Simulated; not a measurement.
# CsO: scans of the energy surface

Method: DFT LDA, scalar-relativistic, plane waves, PAW.

## 1. The structure to begin with

Symmetry: Immm, No. 71, orthorhombic system. Conventional cell: a = 4.322 Å, b = 6.430 Å, c = 7.517 Å, α = 90.00°, β = 90.00°, γ = 90.00°. Cs (site symmetry mm2) is surrounded by 6 O at 2.97 to 3.08 Å. O (site symmetry m2m) is surrounded by 1 O at 1.54 Å.

Structure file:

```cif
data_structure
_symmetry_space_group_name_H-M 'Immm'
_symmetry_Int_Tables_number 71
_cell_length_a 4.3220
_cell_length_b 6.4300
_cell_length_c 7.5170
_cell_angle_alpha 90.000
_cell_angle_beta 90.000
_cell_angle_gamma 90.000
_cell_volume 208.90
loop_
_atom_site_label
_atom_site_type_symbol
_atom_site_symmetry_multiplicity
_atom_site_Wyckoff_symbol
_atom_site_fract_x
_atom_site_fract_y
_atom_site_fract_z
_atom_site_occupancy
Cs1 Cs 4 i 0.00000 0.00000 0.25000 1
O1 O 4 g 0.50000 0.12000 0.50000 1
```

Source of the structure: the Crystallography Open Database.

## 2. A first look on a coarse mesh

File input.yaml:

```yaml
crystal:
  lattice:
    - [-2.161, 3.215, 3.7585]
    - [2.161, -3.215, 3.7585]
    - [2.161, 3.215, -3.7585]
  atoms:
    - { symbol: Cs, position: [0.25, 0.25, 0.0] }
    - { symbol: Cs, position: [0.75, 0.75, 0.0] }
    - { symbol: O, position: [0.62, 0.0, 0.62] }
    - { symbol: O, position: [0.38, 0.0, 0.38] }
basis:
  ecutwfc: 420
kpoints:
  mp_grid: { grid: [6, 6, 6] }
hamiltonian:
  xc: lda
scf:
  occupations: { method: gaussian, width: 0.1 }
output:
  forces: true
  stress: true
  eigenvalues: true
```

On the command line:

```sh
> dft run input.yaml --threads 1 --pin off --max-ram 1228MiB --backend cpu --events-out ev --progress --plain --runs-dir out
```

**Question.** How long does this run take on 1 thread of an Arm CPU, shared host, and how much memory does it need?

About 7.5 s, with a peak of 0.37 GiB.
